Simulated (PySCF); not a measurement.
# UMP2/STO-6G run of SnH2Cl (SMILES [Cl][SnH2])

What is the vertical ionisation energy of SnH2Cl at UMP2/STO-6G? The job is set up through a Python script.

The results are computed with PySCF 2.14.0.

4 further runs of the same task are left out: 4 set aside as unsound or not needed.

## Step 1: The system as given

SnH2Cl: 4 atoms, total charge 0, spin state doublet. SMILES: `[Cl][SnH2]`. Geometry: relaxed at PBE0-D4/def2-TZVP.

Bond lengths: Cl1–Sn2 2.343 Å, Sn2–H3 1.723 Å, Sn2–H4 1.723 Å. Angles: Cl1–Sn2–H3 105.0°, Cl1–Sn2–H4 105.0°, H3–Sn2–H4 111.9°.

## Step 2: The energy at UMP2/STO-6G

The input, calc.py:

```python
from pyscf import gto, mp

mol = gto.M(
    atom='''
Cl    -1.882600     0.398400    -0.585000
Sn     0.380000    -0.179600    -0.397100
H      0.412500    -1.500000     0.709600
H      1.145500     1.221000     0.252100
''',
    basis='sto-6g',
    verbose=3,
    max_memory=1860,
    spin=1,
)

mf = mol.UHF()
mf.conv_tol = 1e-10
mf.kernel()
if not mf.converged:
    mf = mf.newton().run(mf.mo_coeff, mf.mo_occ)

pt = mp.MP2(mf, frozen=23).run()
etot = pt.e_tot
print('Final energy', etot)
```

Run with:

```
$ OMP_NUM_THREADS=1 python calc.py
```

The program printed:

```text
converged SCF energy = -6453.52984055332  <S^2> = 0.75267091  2S+1 = 2.0026691
E(UMP2) = -6453.55995521179  E_corr = -0.0301146584742376
E(SCS-UMP2) = -6453.56496515143  E_corr = -0.0351245981066196
Final energy -6453.559955211794
```

It took 2.4 s on 1 thread of Arm Neoverse V2, shared host; peak memory 0.12 GiB.

## Step 3: The singlet cation

The input, job.py:

```python
from pyscf import gto, mp

molecule = gto.M(
    atom=[
    ('Cl', (-1.882600, 0.398400, -0.585000)),
    ('Sn', (0.380000, -0.179600, -0.397100)),
    ('H', (0.412500, -1.500000, 0.709600)),
    ('H', (1.145500, 1.221000, 0.252100)),
],
    basis='sto-6g',
    max_memory=1860,
    charge=1,
    verbose=3,
)

mf = molecule.RHF()
mf.conv_tol = 1e-10
mf.kernel()
if not mf.converged:
    mf = mf.newton().run(mf.mo_coeff, mf.mo_occ)

pt = mp.MP2(mf, frozen=23).run()
etot = pt.e_tot
print('Final energy', etot)
```

Run with:

```
$ OMP_NUM_THREADS=1 python job.py
```

The program printed:

```text
converged SCF energy = -6453.29398795255
E(RMP2) = -6453.33719402024  E_corr = -0.0432060676923793
E(SCS-RMP2) = -6453.34291250345  E_corr = -0.0489245509031231
Final energy -6453.3371940202405
```

Run time: 2.4 s. Hardware: 1 thread of Arm Neoverse V2, shared host; peak memory 0.12 GiB.

## Step 4: What came out

Level: UMP2/STO-6G, 23 core orbitals frozen.

| quantity | value |
| --- | --- |
| doublet SnH2Cl: total energy | -6453.55996 Eh |
| doublet SnH2Cl: dipole moment (Hartree–Fock density) | 4.01 D |
| doublet SnH2Cl: HOMO energy (Hartree–Fock orbitals) (highest over α and β) | -6.74 eV |
| doublet SnH2Cl: LUMO energy (Hartree–Fock orbitals) (lowest over α and β) | 3.86 eV |
| doublet SnH2Cl: correlation energy (23 core orbitals frozen) | -30.1 mEh |
| doublet SnH2Cl: ⟨S²⟩ of the reference determinant | 0.753 |
| singlet cation: total energy | -6453.33719 Eh |
| singlet cation: HOMO energy (Hartree–Fock orbitals) | -16.07 eV |
| singlet cation: LUMO energy (Hartree–Fock orbitals) | -5.96 eV |
| singlet cation: HOMO–LUMO gap (Hartree–Fock orbitals) | 10.11 eV |
| singlet cation: correlation energy (23 core orbitals frozen) | -43.2 mEh |
| vertical ionisation energy (to the singlet cation) | 6.062 eV |

In words: The vertical ionisation energy comes to 6.06 eV (585 kJ/mol). Only the singlet of the ionised species was computed; a triplet could lie lower. In a minimal basis such a difference can be off by several eV, whatever the method. Relativity is left out (doublet SnH2Cl) although the molecule holds a heavy atom. Mulliken charges (singlet cation) of the mean-field density run from -0.25 on Cl1 to +1.33 on Sn2; they depend strongly on the basis. Relativity is left out (singlet cation) although the molecule holds a heavy atom.
